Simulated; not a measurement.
# TiCo: magnetic states

Aim, for TiCo: find which magnetic order is lowest.

Program: an electronic-structure code. Level of theory: DFT PBEsol, scalar-relativistic, plane waves, PAW for the base; runs at other levels say so in their headings and inputs. These are calculated values, not measurements.

2 further runs of the same task are left out: 2 set aside as unsound or not needed. Runs told in other sessions of the task aren't counted.

### 1 The starting structure

It takes space group R-3m (No. 166, trigonal). Conventional cell: a = 2.840 Å, b = 2.840 Å, c = 11.179 Å, α = 90.00°, β = 90.00°, γ = 120.00°. Around Co (site symmetry -3m) lie 6 Ti at 2.48 Å and 6 Co at 2.84 Å. Ti (site symmetry -3m) is surrounded by 6 Co at 2.48 Å and 6 Ti at 2.84 Å.

Structure file:

```cif
data_structure
_symmetry_space_group_name_H-M 'R-3m:H'
_symmetry_Int_Tables_number 166
_cell_length_a 2.8399
_cell_length_b 2.8399
_cell_length_c 11.1789
_cell_angle_alpha 90.000
_cell_angle_beta 90.000
_cell_angle_gamma 120.000
_cell_volume 78.08
loop_
_atom_site_label
_atom_site_type_symbol
_atom_site_symmetry_multiplicity
_atom_site_Wyckoff_symbol
_atom_site_fract_x
_atom_site_fract_y
_atom_site_fract_z
_atom_site_occupancy
Co1 Co 3 a 0.00000 0.00000 0.00000 1
Ti1 Ti 3 b 0.33333 0.66667 0.16667 1
```

This cell was relaxed beforehand with the same method: volume 13.01 Å³/atom, gap on the mesh none (metal).

This is a hypothetical structure, made by putting the elements on a prototype's sites.

### 2 Start: large parallel starting moments

File input.yaml:

```yaml
crystal:
  lattice:
    - [1.4820190362, 1.4820190362, 3.4901122708]
    - [1.4820190362, 3.4901122708, 1.4820190362]
    - [3.4901122708, 1.4820190362, 1.4820190362]
  atoms:
    - { symbol: Co, position: [0.0, 0.0, 0.0], spin: 3.5 }
    - { symbol: Ti, position: [0.5, 0.5, 0.5] }
basis:
  ecutwfc: 420
kpoints:
  mp_grid: { grid: [18, 18, 18] }
hamiltonian:
  xc: pbesol
scf:
  occupations: { method: gaussian, width: 0.1 }
  lower_state_search: "off"
output:
  forces: true
  stress: true
  eigenvalues: true
  populations: true
  write_density: true
  write_potential: true
  elf: true
  volumetric_format: npy
magnetization:
  spin_polarized: true
```

Launch:

```
> dft run input.yaml --threads 1 --pin off --max-ram 2560MiB --backend cpu --events-out ev --progress --plain --runs-dir out
```

Output:

```text
Warning: RAYON_NUM_THREADS=1 ignored (pool sized by the plan → 1); use --threads N
basis.fft_grid_basis auto: the FFT boxes are laid along the combinations [[1, -1, 0], [0, 1, 0], [0, -1, 1]] of the cell's own vectors, 2.840, 4.071 and 2.840 Å long. The dense box has 20×30×20 points. Along the cell's own vectors, as sized, it would have 30×30×30, 2.25 times as many. Of the 12 symmetry operations that the crystal satisfies within crystal.symmetry.tolerance (time reversal apart; of a slab, those that keep its plane) the dense box along the cell's own vectors carries 12, and the one as laid loses 8 of those. basis.fft_grid_basis: typed keeps the cell's own vectors: state it where this run's energies or levels are differenced outside the engine with another run's, or held beside a run that keeps those vectors. Those combinations have planes normal to reciprocal vector 3, as the cell's own vectors have. Each planar average written beside output.write_density, output.write_potential has a row for each plane of the box: 20. The volumetric files lie along those combinations, not along the cell's own vectors: a cube or XSF file states them, and fields.json those of NumPy files.
Engine: dft, aarch64-unknown-linux-gnu
Pseudopotentials: kind: paw
Pseudopotential: Co, paw, valence charge 17, recommended cutoff 420 eV (normal), Co.paw
Pseudopotential: Ti, paw, valence charge 12, recommended cutoff 420 eV (normal), Ti.paw
Functional definition: PBEsol
  exchange = pbesol_x
  correlation = pbesol_c
Crystal: 2 atoms, lattice volume = 26.026 Å³
Basis set: ecut = 420 eV, 523 PW (Γ), FFT grids on a1−a2, a2, −a2+a3, exchange–correlation on 40×60×40 points (8 copies of the dense FFT grid, shifted against one another)
Bands: 21, of which v1, the nominal top of the filled ones, is band 15 counted from 1 (14 counted from 0)
Symmetry: 12 space group operations
Space group: R-3m (ITA 166), of the structure as read, at distance tolerance 3.0e-5 Å
Magnetic group: BNS 166.97 (UNI 1327), of the structure as read, at distance tolerance 3.0e-5 Å
k-points: 580 of 5832
Non-local potential: Co, projectors of the file, l = 0: 3, l = 1: 2, l = 2: 3, l = 3: 1
Non-local potential: Ti, projectors of the file, l = 0: 3, l = 1: 2, l = 2: 3, l = 3: 1
PAW form: soft (Blöchl's): semilocal exchange-correlation on the pseudo side does not see the compensation charge
PAW frozen core: Co, regenerated for the run's functional, and the local potential with it (the file was generated under x = pbe(κ = 0.804, μ = 0.2195149727645171), c = pbe(β = 0.06672455060314922))
PAW frozen core: Ti, regenerated for the run's functional, and the local potential with it (the file was generated under x = pbe(κ = 0.804, μ = 0.2195149727645171), c = pbe(β = 0.06672455060314922))
PAW one-centre angular grid: Co, 590 points (default); XC on 64 Gauss nodes
PAW one-centre angular grid: Ti, 590 points (default); XC on 64 Gauss nodes
Initial density: superposition of atomic densities (chi_scale 0.1, normalization cell)
Starting moments: Σ|m| = 3.5 μB on 1 of 2 sites
Initial wavefunctions: pseudopotential atomic-orbital guess
Functional: x = pbesol(κ = 0.804, μ = 0.12345679012345678), c = pbesol(β = 0.046)
SCF iter   1: F=—  HF=-7566.286135 eV  |F-HF|=—  |Δ(HF+E_count)|=         —  Δρ=1.77e-1 (↑1.51e-1 ↓1.77e-1)  dr2=2.04e0  dr2_m=6.07e0  M=1.144 μB ∫|m|=1.687 μB  β_m=0.30  ethr=3.10e-3  ⟨swp⟩=4.1  Hψ=89917  notcnv=0
preconditioner: auto → none  [metal: Δε(μ)=0.002 eV  Ē_g=6.812 eV  σ=0.100 eV  W_gap=0.01  n_scr=8 (ndim 8)  ℏωp=26.2 eV  f_vac=0.000  D(μ)=1.98/eV (n_scr^D=22)  sad-step TF]
SCF iter   2: F=—  HF=-7566.508961 eV  |F-HF|=—  |Δ(HF+E_count)|=   2.23e-1  Δρ=1.35e-1 (↑1.35e-1 ↓9.00e-2)  dr2=5.93e-1  dr2_m=2.90e0  M=1.097 μB ∫|m|=1.812 μB  β_m=0.30  ethr=3.10e-3  ⟨swp⟩=2.0  Hψ=39491  notcnv=0  defer=1305
SCF iter   3: F=—  HF=-7566.732422 eV  |F-HF|=—  |Δ(HF+E_count)|=   2.23e-1  Δρ=1.47e-1 (↑7.46e-2 ↓1.47e-1)  dr2=1.95e0  dr2_m=2.83e0  M=0.826 μB ∫|m|=1.418 μB  β_m=0.30  ethr=2.05e-3  ⟨swp⟩=2.1  Hψ=37191  notcnv=0  defer=1302
SCF iter   4: F=—  HF=-7566.782882 eV  |F-HF|=—  |Δ(HF+E_count)|=   5.05e-2  Δρ=7.56e-2 (↑7.56e-2 ↓6.05e-2)  dr2=7.34e-2  dr2_m=1.09e0  M=0.872 μB ∫|m|=1.577 μB  β_m=0.30  ethr=2.05e-3  ⟨swp⟩=2.0  Hψ=39251  notcnv=0  defer=1355
SCF iter   5: F=—  HF=-7566.876387 eV  |F-HF|=—  |Δ(HF+E_count)|=   9.35e-2  Δρ=7.78e-2 (↑5.06e-2 ↓7.78e-2)  dr2=2.55e-1  dr2_m=9.70e-1  M=0.742 μB ∫|m|=1.376 μB  β_m=0.30  ethr=2.53e-4  ⟨swp⟩=2.1  Hψ=41019  notcnv=0  defer=1362
SCF iter   6: F=—  HF=-7566.921553 eV  |F-HF|=—  |Δ(HF+E_count)|=   4.52e-2  Δρ=4.96e-2 (↑4.64e-2 ↓4.96e-2)  dr2=5.20e-3  dr2_m=5.49e-1  M=0.713 μB ∫|m|=1.351 μB  β_m=0.30  ethr=2.53e-4  ⟨swp⟩=2.1  Hψ=32608  notcnv=0  defer=1365
SCF iter   7: F=—  HF=-7566.957753 eV  |F-HF|=—  |Δ(HF+E_count)|=   3.62e-2  Δρ=4.32e-2 (↑3.77e-2 ↓4.32e-2)  dr2=9.81e-3  dr2_m=3.90e-1  M=0.663 μB ∫|m|=1.275 μB  β_m=0.30  ethr=1.79e-5  ⟨swp⟩=1.6  Hψ=32847  notcnv=0  defer=1359
SCF iter   8: F=—  HF=-7566.981666 eV  |F-HF|=—  |Δ(HF+E_count)|=   2.39e-2  Δρ=3.46e-2 (↑3.32e-2 ↓3.46e-2)  dr2=8.82e-4  dr2_m=2.74e-1  M=0.622 μB ∫|m|=1.214 μB  β_m=0.30  ethr=1.79e-5  ⟨swp⟩=1.5  Hψ=27895  notcnv=0  defer=1353
SCF iter   9: F=—  HF=-7566.999451 eV  |F-HF|=—  |Δ(HF+E_count)|=   1.78e-2  Δρ=3.07e-2 (↑3.07e-2 ↓2.41e-2)  dr2=1.46e-2  dr2_m=1.79e-1  M=0.600 μB ∫|m|=1.173 μB  β_m=0.30  ethr=3.04e-6  ⟨swp⟩=2.1  Hψ=40212  notcnv=0  defer=1350
Mixer restart at iter 9: flushing history
spin-set hold released at iteration 9 (site moments contracting): the magnetisation degrees of freedom join the quasi-Newton model from the next iteration; the mixer history was flushed
SCF iter  10: F=—  HF=-7567.027522 eV  |F-HF|=—  |Δ(HF+E_count)|=   2.81e-2  Δρ=4.95e-2 (↑1.46e-2 ↓4.95e-2)  dr2=3.43e-1  dr2_m=2.35e-1  M=0.505 μB ∫|m|=1.025 μB  β_m=0.65  ethr=3.04e-6  ⟨swp⟩=2.5  Hψ=48737  notcnv=0  defer=1342  recentre
SCF iter  11: F=—  HF=-7567.024548 eV  |F-HF|=—  |Δ(HF+E_count)|=   2.97e-3  Δρ=2.22e-2 (↑2.09e-2 ↓2.22e-2)  dr2=1.51e-3  dr2_m=1.11e-1  M=0.500 μB ∫|m|=1.012 μB  β_m=0.34  ethr=3.04e-6  ⟨swp⟩=2.1  Hψ=52141  notcnv=0  defer=1393
SCF iter  12: F=—  HF=-7567.040514 eV  |F-HF|=—  |Δ(HF+E_count)|=   1.60e-2  Δρ=1.72e-2 (↑1.39e-2 ↓1.72e-2)  dr2=2.31e-3  dr2_m=5.73e-2  M=0.442 μB ∫|m|=0.886 μB  β_m=0.58  ethr=3.04e-6  ⟨swp⟩=2.0  Hψ=43611  notcnv=0  defer=1401
SCF iter  13: F=—  HF=-7567.060262 eV  |F-HF|=—  |Δ(HF+E_count)|=   1.97e-2  Δρ=6.77e-3 (↑6.60e-3 ↓6.77e-3)  dr2=1.38e-3  dr2_m=1.04e-2  M=0.279 μB ∫|m|=0.579 μB  β_m=0.63  ethr=3.04e-6  ⟨swp⟩=2.5  Hψ=46482  notcnv=0  defer=1402
SCF iter  14: F=—  HF=-7567.065950 eV  |F-HF|=—  |Δ(HF+E_count)|=   5.69e-3  Δρ=4.93e-3 (↑4.93e-3 ↓2.92e-3)  dr2=1.91e-3  dr2_m=3.55e-3  M=0.188 μB ∫|m|=0.391 μB  β_m=0.76  ethr=3.04e-6  ⟨swp⟩=2.3  Hψ=45048  notcnv=0  defer=1402
SCF iter  15: F=—  HF=-7567.070676 eV  |F-HF|=—  |Δ(HF+E_count)|=   4.73e-3  Δρ=2.12e-3 (↑2.12e-3 ↓8.51e-4)  dr2=7.32e-4  dr2_m=2.44e-4  M=0.032 μB ∫|m|=0.064 μB  β_m=0.91  ethr=3.04e-6  ⟨swp⟩=2.4  Hψ=45791  notcnv=0  defer=1404
SCF iter  16: F=—  HF=-7567.070105 eV  |F-HF|=—  |Δ(HF+E_count)|=   5.71e-4  Δρ=1.84e-3 (↑1.39e-3 ↓1.84e-3)  dr2=2.54e-4  dr2_m=5.76e-4  M=-0.072 μB ∫|m|=0.149 μB  β_m=0.90  ethr=2.52e-6  ⟨swp⟩=2.2  Hψ=42507  notcnv=0  defer=1400
SCF iter  17: F=—  HF=-7567.070760 eV  |F-HF|=—  |Δ(HF+E_count)|=   6.55e-4  Δρ=1.74e-3 (↑1.74e-3 ↓8.55e-4)  dr2=1.39e-3  dr2_m=5.44e-5  M=-0.021 μB ∫|m|=0.043 μB  β_m=0.70  ethr=8.78e-7  ⟨swp⟩=2.0  Hψ=42260  notcnv=0  defer=1399
SCF iter  18: F=—  HF=-7567.070705 eV  |F-HF|=—  |Δ(HF+E_count)|=   5.52e-5  Δρ=8.89e-4 (↑8.89e-4 ↓3.52e-4)  dr2=2.84e-4  dr2_m=2.54e-5  M=-0.015 μB ∫|m|=0.032 μB  β_m=0.85  ethr=8.78e-7  ⟨swp⟩=1.5  Hψ=25235  notcnv=0  defer=1401
SCF iter  19: F=—  HF=-7567.070708 eV  |F-HF|=—  |Δ(HF+E_count)|=   3.74e-6  Δρ=2.51e-4 (↑2.51e-4 ↓2.16e-4)  dr2=4.85e-5  dr2_m=1.95e-7  M=-0.001 μB ∫|m|=0.003 μB  β_m=0.93  ethr=8.78e-7  ⟨swp⟩=2.0  Hψ=28604  notcnv=0  defer=1401
SCF iter  20: F=—  HF=-7567.070714 eV  |F-HF|=—  |Δ(HF+E_count)|=   5.89e-6  Δρ=3.06e-4 (↑3.06e-4 ↓2.37e-4)  dr2=7.08e-5  dr2_m=3.23e-7  M=0.002 μB ∫|m|=0.003 μB  β_m=0.93  ethr=1.67e-7  ⟨swp⟩=1.5  Hψ=25929  notcnv=0  defer=1403
SCF iter  21: F=—  HF=-7567.070710 eV  |F-HF|=—  |Δ(HF+E_count)|=   4.14e-6  Δρ=5.69e-5 (↑5.69e-5 ↓3.51e-5)  dr2=1.98e-6  dr2_m=3.70e-8  M=-0.001 μB ∫|m|=0.001 μB  β_m=0.95  ethr=1.67e-7  ⟨swp⟩=1.2  Hψ=23179  notcnv=0  defer=1403
iter 22 did not close the SCF: its close was put off for a magnetic moment that had not settled (scf_convergence_deferred on its scf_iter line)
SCF iter  22: F=-7567.070710 eV  HF=-7567.070710 eV  |F-HF|=6.36e-8  |Δ(HF+E_count)|=   1.03e-7  Δρ=9.98e-6 (↑9.98e-6 ↓8.08e-6)  dr2=6.83e-8  dr2_m=8.31e-10  M=-0.000 μB ∫|m|=0.000 μB  β_m=0.97  ethr=3.45e-10  ⟨swp⟩=11.1  Hψ=147936  notcnv=0
iter 23 did not close the SCF: its close was put off for a magnetic moment that had not settled (scf_convergence_deferred on its scf_iter line)
SCF iter  23: F=-7567.070710 eV  HF=-7567.070710 eV  |F-HF|=6.19e-9  |Δ(HF+E_count)|=   2.30e-9  Δρ=2.76e-6 (↑2.15e-6 ↓2.76e-6)  dr2=6.63e-9  dr2_m=6.23e-11  M=-0.000 μB ∫|m|=0.000 μB  β_m=0.88  ethr=2.35e-10  ⟨swp⟩=5.5  Hψ=113733  notcnv=0
SCF iter  24: F=-7567.070710 eV  HF=-7567.070710 eV  |F-HF|=1.33e-9  |Δ(HF+E_count)|=  1.05e-10  Δρ=1.16e-6 (↑1.16e-6 ↓8.31e-7)  dr2=1.44e-9  dr2_m=1.06e-11  M=-0.000 μB ∫|m|=0.000 μB  ethr=2.29e-11  ⟨swp⟩=4.9  Hψ=111202  notcnv=0
WARN: the starting moments were not kept: the SCF closed with an absolute magnetisation of 1.5e-5 μB, where they sum to 3.5 μB in size (1 site). That is at most 0.1 of that sum. Measured as dr2_m measures the in/out step, that magnetisation stands 2.2e-10 eV from none, at or under the dr2_threshold of 1.0e-7 eV: it is no larger than a step whose dr2_m would equal this threshold. The system may hold no moment; this SCF shows only that its start led to no more than that. To try another start: raise the starting moments (crystal.atoms[].spin, magnetization.per_species, magnetization.initial_magnetization, or on a non-collinear deck that types none of these the spinor_matrix: blocks that start its atoms; where the total moment is fixed, keep their sum and leave initial_magnetization as it is; typed ones take the place of any that the run laid by itself, positive ones on a crystal's lanthanoids without a Hubbard term where scf.initial_density.shell_occupations: [] is typed) or, if the notice of its spin-set hold's release reads "site moments contracting" or "site moments show no strong build", lengthen the hold (scf.mixing.spin_hold: { on: { confirm: 4 } }). Each may lead to a state that holds a moment. A second SCF, from the converged charge density, with the starting moments and any scf.initial_density.shell_occupations laid on it anew, would have followed, and was not run: the deck does not ask for one (magnetization.retry_lost_moments is false, the default). To let it run, set magnetization.retry_lost_moments: true and run the deck again, where that key's refused combinations let it; where memory then withholds it, that run's warning says so.
SCF 1 converged in 24 iterations: F = -7567.070710 eV  dr2 = 1.44e-9
SCF converged after 24 iterations
Magnetization: -0.0000 μB (14.5000 up, 14.5000 down)
Absolute magnetization: 0.0000 μB (∫|ρ↑−ρ↓|, with the PAW one-centre terms)
Spin contamination: 0.0000 ħ² per cell (⟨S²⟩ above its minimum at these occupations)
Per-site moments (μB) at R_I (Å): [(-8.782065373807843e-6, 1.0237673569826284), (4.082754021511871e-6, 1.0237673569826284)]
Free energy (F): -7567.070710 eV
Harris-Foulkes:  -7567.070710 eV  (|F-HF|=1.33e-9)
Internal energy: -7567.060406 eV  (E = F + TS)
E sigma→0 (E₀):  -7567.065558 eV
Entropy (-TS):   -0.010304 eV (-5.152 meV/atom)
Fermi energy:    16.717261 eV
--- Per-component energies (eV) ---
  E_band       = -390.874933
  E_kinetic    = 732.523773
  E_local      = -3893.494357  (includes V_loc(G=0)·N_el)
  E_nonlocal   = 465.635894
  E_hartree    = 1647.159145
  E_xc         = -255.914388
  E_vxc        = -327.978274  (∫ρ·V_xc dr)
  E_paw        = -2507.098173  (= ΣΔE_a)
  E_vpaw       = -661.879955  (= ΣTr[D̂ρ^β])
  E_aug_tail   = 0.000175  (compensation charges beyond the density's cutoff)
  E_ewald      = -3756.200279
  E_core_change = 0.327804  (= ΣΔE_core)
  E_smearing   = -0.010304  (= −TS)
  E_closure    = -0.000000  (closes the sum)
  Σ components = -7567.070710   (vs F -7567.070710, Δ=0.00e0)
--- Forces (eV/Å), atoms counted from 1 ---
  atom   1  Co    -0.00000000    -0.00000000    -0.00000000
  atom   2  Ti     0.00000000     0.00000000     0.00000000
  max |Σ_I F_I| component: 9.26e-29 eV/Å
--- Stress (GPa, compression-positive) ---
       -0.000509      -0.001126      -0.001126
       -0.001126      -0.000509      -0.001126
       -0.001126      -0.001126      -0.000509
  P = ⅓ Tr σ = -0.0005 GPa (-0.005 kbar)
--- Band table (eV; the first three rows and the last of 1160) ---
  k-point 0 ↑: bands = ["-77.8055", "-41.4445", "-41.1141", "-41.1141", "-39.7744", "-16.2013", "-15.7771", "-15.7771", "9.1703", "12.8686", "14.7723", "14.7723", "15.0502", "15.0502", "17.3591", "18.4420", "18.4420", "19.8524", "20.1135", "20.1135", "28.1536"]
  k-point 1 ↑: bands = ["-77.8053", "-41.4443", "-41.1163", "-41.1146", "-39.7705", "-16.1990", "-15.7980", "-15.7818", "9.2648", "12.9253", "14.7597", "14.7957", "15.0041", "15.0824", "17.3709", "18.3687", "18.4831", "19.1881", "20.0676", "20.8591", "28.1609"]
  k-point 2 ↑: bands = ["-77.8048", "-41.4438", "-41.1227", "-41.1159", "-39.7593", "-16.1922", "-15.8581", "-15.7955", "9.5435", "13.0892", "14.7233", "14.8624", "14.8772", "15.1767", "17.3829", "18.1604", "18.5374", "18.6059", "19.9345", "21.7676", "28.1924"]
  k-point 579 ↓: bands = ["-77.8054", "-41.4725", "-41.1141", "-41.1141", "-39.7403", "-16.2506", "-15.7809", "-15.7809", "11.5322", "12.2772", "15.1368", "15.3156", "15.3156", "15.7322", "15.7322", "17.5313", "17.5313", "17.6946", "19.1569", "19.1569", "33.0285"]
--- Löwdin populations: 2 sites ---
  site symbol       q [e]    m [muB]
     0     Co     16.8362    -0.0000
     1     Ti     11.8409     0.0000
  spilling = 0.011133 (of n_electrons = 29.000000)
```

Wall time 1.7 min (1 thread of Arm Neoverse V1, shared host); peak memory 0.69 GiB.

Per atom:

```tsv
atom	Löwdin electrons
Co1	16.84
Ti2	11.84
```

The Löwdin counts miss 0.32 of the 29 electrons, which the atomic orbitals do not span, so they are no charges.

The maps below are laid out on this run's own conventional cell (a, b, c = 2.840, 2.840, 11.179 Å).

Density in a lattice plane of the grid's cell (edges 2.84 and 11.18 Å, at 0.000 of the third edge), which holds Co and Ti.

Ten even steps from '0' (0.17 e/Å³) to '9' (56.97 e/Å³):
```
000000
000000
000000
000000
000000
000000
000000
000000
000000
110001
000000
000000
000000
000000
000000
000000
000000
000000
000000
910001
```
Columns run along the first of these edges and rows up along the second, over one cell in 6 and 20 even steps from the bottom left corner. Atoms in the plane (fractional): Co at (0.00, 0.00), Ti at (0.00, 0.50).

ELF in the same plane.

Ten even steps from '0' (0.02) to '9' (0.98):
```
422322
331013
521212
311211
332223
321112
321112
112221
641314
051215
641314
112221
321112
321112
332223
311211
521212
331013
422322
961316
```
Columns run along the first of these edges and rows up along the second, over one cell in 6 and 20 even steps from the bottom left corner. Atoms in the plane (fractional): Co at (0.00, 0.00), Ti at (0.00, 0.50).

Both are smooth fields of the valence electrons: close to the nuclei they are not physical.

Outside the cores ELF peaks at 0.61 between the atoms, 1.5 Å from Co.

Read-out: -3783.5328 eV/atom at zero smearing, pressure 0.00 GPa and no gap on the mesh. The moments have vanished. The log warns that the starting moments were lost.

(Part 1 of 2 ends here.)
